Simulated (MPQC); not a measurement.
# InCl3 (SMILES [Cl][In]([Cl])[Cl]): UHF/STO-3G

Aim: the vertical electron affinity of InCl3 at UHF/STO-3G, from 2 runs. 

Program for the calculation: MPQC 2.3.1.

6 further runs of the same task are left out: 1 that didn't finish, 5 set aside as unsound or not needed.

## 1. The structure to begin with

InCl3 has 4 atoms, charge 0, and is taken as a singlet. SMILES: `[Cl][In]([Cl])[Cl]`. The shape is that of a PBE0-D4/def2-TZVP optimisation.

Bond lengths: Cl1–In2 2.293 Å, In2–Cl3 2.293 Å, In2–Cl4 2.293 Å. Angles: Cl1–In2–Cl3 120.0°, Cl1–In2–Cl4 120.0°, Cl3–In2–Cl4 120.0°.

## 2. A single-point energy at UHF/STO-3G

The input, run.in:

```
% emacs should use -*- KeyVal -*- mode
molecule<Molecule>: (
   symmetry = c1
   unit = angstrom
   { atoms geometry } = {
      Cl [ -0.202900       0.521500       2.213600 ]
      In [ 0.014400      -0.014800      -0.005300 ]
      Cl [ 1.015900      -1.985200      -0.615300 ]
      Cl [ -0.772000       1.418300      -1.613200 ]
   }
)
basis<GaussianBasisSet>: (
   name = "STO-3G"
   molecule = $:molecule
   basisdir = "."
   puream = no
)
mpqc: (
   checkpoint = no
   savestate = no
   restart = no
   do_energy = yes
   do_gradient = no
   optimize = no
   mole<UHF>: (
      molecule = $:molecule
      basis = $:basis
      total_charge = 0
      multiplicity = 1
      memory = 1000000000
      print_evals = yes
      maxiter = 100
   )
)
```

The basis set STO-3G is read from a file made from the Basis Set Exchange's data (not shown).

Command:

```sh
$ mpqc -o run.out run.in
```

The program printed:

```text
MPQC: Massively Parallel Quantum Chemistry
                                   Version 2.3.1

  Using IntegralV3 by default for molecular integrals evaluation

  USCF::init: total charge = 0

  alpha = [ 50 ]
  beta  = [ 50 ]

  Molecular formula Cl3In

  MPQC options:
    matrixkit     = <ReplSCMatrixKit>
    restart       = no
    checkpoint    = no
    savestate     = no
    do_energy     = yes
    do_gradient   = no
    optimize      = no
    write_pdb     = no
    print_mole    = yes
    print_timings = yes

  SCF::compute: energy accuracy = 1.0000000e-06

  nuclear repulsion energy =  692.2389645518

  Starting from core Hamiltonian guess

  Using symmetric orthogonalization.
  n(basis):            56
  Maximum orthogonalization residual = 3.62981
  Minimum orthogonalization residual = 0.000182288
  Beginning iterations.  Basis is STO-3G.
  iter     1 energy = -7042.9895701411 delta = 5.34771e-01
  iter     2 energy = -7049.7747212240 delta = 7.38796e-01
  iter     3 energy = -7049.9327432836 delta = 3.99670e-02
  iter     4 energy = -7049.9425487823 delta = 4.99961e-03
  iter     5 energy = -7049.9438322730 delta = 1.89927e-03
  iter     6 energy = -7049.9441026644 delta = 1.08083e-03
  iter     7 energy = -7049.9441356654 delta = 3.23645e-04
  iter     8 energy = -7049.9441460136 delta = 2.11288e-04
  iter     9 energy = -7049.9441477948 delta = 8.97114e-05
  iter    10 energy = -7049.9441479864 delta = 2.63500e-05
  iter    11 energy = -7049.9441482956 delta = 1.06809e-05
  iter    12 energy = -7049.9441482984 delta = 2.73104e-06

  <S^2>exact = 0.000000
  <S^2>      = -0.000000

  total scf energy = -7049.9441482984
Value of the MolecularEnergy: -7049.9441482984

  Function Parameters:
    value_accuracy    = 7.583488e-07 (1.000000e-06) (computed)
    gradient_accuracy = 0.000000e+00 (1.000000e-06)
    hessian_accuracy  = 0.000000e+00 (1.000000e-04)

  Molecule:
    Molecular formula: Cl3In
    molecule<Molecule>: (
      symmetry = c1
      unit = "angstrom"
      {  n atoms                        geometry                     }={
         1    Cl [   -0.2029000000     0.5215000000     2.2136000000]
         2    In [    0.0144000000    -0.0148000000    -0.0053000000]
         3    Cl [    1.0159000000    -1.9852000000    -0.6153000000]
         4    Cl [   -0.7720000000     1.4183000000    -1.6132000000]
      }
    )
    Atomic Masses:
       34.96885  114.82000   34.96885   34.96885

  Electronic basis:
    GaussianBasisSet:
      nbasis = 56
      nshell = 26
      nprim  = 78
      name = "STO-3G"
  SCF Parameters:
    maxiter = 100
    density_reset_frequency = 10
    level_shift = 0.250000

  UnrestrictedSCF Parameters:
    charge = 0
    nalpha = 50
    nbeta = 50
    alpha = [ 50 ]
    beta  = [ 50 ]

                        CPU Wall
mpqc:                  2.27 2.27
  calc:                2.27 2.27
    vector:            2.27 2.27
      density:         0.00 0.00
      evals:           0.02 0.02
      extrap:          0.01 0.01
      fock:            2.18 2.18
  input:               0.01 0.01
```

It took 2.4 s on 1 thread of Intel Xeon Platinum 8375C at 2.90GHz (Ice Lake), shared host.

## 3. The doublet anion, same level

The input, mol.in:

```
molecule<Molecule>: (
  symmetry = c1
  unit = angstrom
  { atoms geometry } = {
    Cl [ -0.202900     0.521500     2.213600 ]
    In [ 0.014400    -0.014800    -0.005300 ]
    Cl [ 1.015900    -1.985200    -0.615300 ]
    Cl [ -0.772000     1.418300    -1.613200 ]
  }
)
basis<GaussianBasisSet>: (
  name = "STO-3G"
  molecule = $:molecule
  basisdir = "."
  puream = no
)
mpqc: (
  checkpoint = no
  savestate = no
  restart = no
  do_energy = yes
  do_gradient = no
  optimize = no
  mole<UHF>: (
    molecule = $:molecule
    basis = $:basis
    total_charge = -1
    multiplicity = 2
    memory = 1000000000
    print_evals = yes
    maxiter = 100
  )
)
```

The basis set STO-3G is read from a file made from the Basis Set Exchange's data (not shown).

Command:

```sh
$ mpqc mol.in > mol.out
```

The program printed:

```text
MPQC: Massively Parallel Quantum Chemistry
                                   Version 2.3.1

  Using IntegralV3 by default for molecular integrals evaluation

  USCF::init: total charge = -1

  alpha = [ 51 ]
  beta  = [ 50 ]

  Molecular formula Cl3In

  MPQC options:
    matrixkit     = <ReplSCMatrixKit>
    restart       = no
    checkpoint    = no
    savestate     = no
    do_energy     = yes
    do_gradient   = no
    optimize      = no
    write_pdb     = no
    print_mole    = yes
    print_timings = yes

  SCF::compute: energy accuracy = 1.0000000e-06

  nuclear repulsion energy =  692.2389645518

  Starting from core Hamiltonian guess

  Using symmetric orthogonalization.
  n(basis):            56
  Maximum orthogonalization residual = 3.62981
  Minimum orthogonalization residual = 0.000182288
  Beginning iterations.  Basis is STO-3G.
  iter     1 energy = -7044.2275980410 delta = 5.48915e-01
  iter     2 energy = -7049.3423150465 delta = 7.18736e-01
  iter     3 energy = -7049.4019075421 delta = 2.18133e-02
  iter     4 energy = -7049.4089615894 delta = 4.34269e-03
  iter     5 energy = -7049.4103838542 delta = 2.13108e-03
  iter     6 energy = -7049.4112733555 delta = 1.81408e-03
  iter     7 energy = -7049.4113863511 delta = 3.34631e-04
  iter     8 energy = -7049.4116968026 delta = 4.96909e-04
  iter     9 energy = -7049.4117592963 delta = 3.04172e-04
  iter    10 energy = -7049.4117686435 delta = 3.58152e-04
  [... 48 further iterations ...]
  iter    59 energy = -7049.8090836828 delta = 4.94318e-05
  iter    60 energy = -7049.8090836963 delta = 2.09097e-05
  iter    61 energy = -7049.8090836934 delta = 4.20100e-06
  iter    62 energy = -7049.8090836938 delta = 2.20468e-06
  iter    63 energy = -7049.8090836938 delta = 1.69921e-06
  iter    64 energy = -7049.8090836921 delta = 9.46620e-06
  iter    65 energy = -7049.8090836926 delta = 2.08692e-05
  iter    66 energy = -7049.8090836929 delta = 1.65387e-05
  iter    67 energy = -7049.8090836934 delta = 4.18043e-06
  iter    68 energy = -7049.8090836934 delta = 1.07523e-06

  <S^2>exact = 0.750000
  <S^2>      = 0.766726

  total scf energy = -7049.8090836934
Value of the MolecularEnergy: -7049.8090836934

  Function Parameters:
    value_accuracy    = 3.961541e-07 (1.000000e-06) (computed)
    gradient_accuracy = 0.000000e+00 (1.000000e-06)
    hessian_accuracy  = 0.000000e+00 (1.000000e-04)

  Molecule:
    Molecular formula: Cl3In
    molecule<Molecule>: (
      symmetry = c1
      unit = "angstrom"
      {  n atoms                        geometry                     }={
         1    Cl [   -0.2029000000     0.5215000000     2.2136000000]
         2    In [    0.0144000000    -0.0148000000    -0.0053000000]
         3    Cl [    1.0159000000    -1.9852000000    -0.6153000000]
         4    Cl [   -0.7720000000     1.4183000000    -1.6132000000]
      }
    )
    Atomic Masses:
       34.96885  114.82000   34.96885   34.96885

  Electronic basis:
    GaussianBasisSet:
      nbasis = 56
      nshell = 26
      nprim  = 78
      name = "STO-3G"
  SCF Parameters:
    maxiter = 100
    density_reset_frequency = 10
    level_shift = 0.250000

  UnrestrictedSCF Parameters:
    charge = -1
    nalpha = 51
    nbeta = 50
    alpha = [ 51 ]
    beta  = [ 50 ]

                        CPU Wall
mpqc:                  9.96 9.96
  calc:                9.95 9.95
    vector:            9.95 9.95
      density:         0.02 0.02
      evals:           0.09 0.09
      extrap:          0.06 0.06
      fock:            9.59 9.59
  input:               0.01 0.01
```

Wall time 10 s (1 thread of Intel Xeon Platinum 8375C at 2.90GHz (Ice Lake), shared host); peak memory 0.23 GiB.

## 4. Results

Level: UHF/STO-3G.

| quantity | value |
| --- | --- |
| singlet InCl3: total energy | -7049.94415 Eh |
| doublet anion: total energy | -7049.80908 Eh |
| doublet anion: ⟨S²⟩ | 0.767 |
| vertical electron affinity (to the doublet anion) | -3.675 eV |

The anion lies 3.68 eV (85 kcal/mol) above the neutral: the electron isn't bound at this level, and such a value depends on the basis. Without diffuse functions anions come out too high. Hartree–Fock misses the correlation that binds many anions. In a minimal basis such a difference can be off by several eV, whatever the method. Relativity is left out (singlet InCl3) although the molecule holds a heavy atom. Relativity is left out (doublet anion) although the molecule holds a heavy atom.
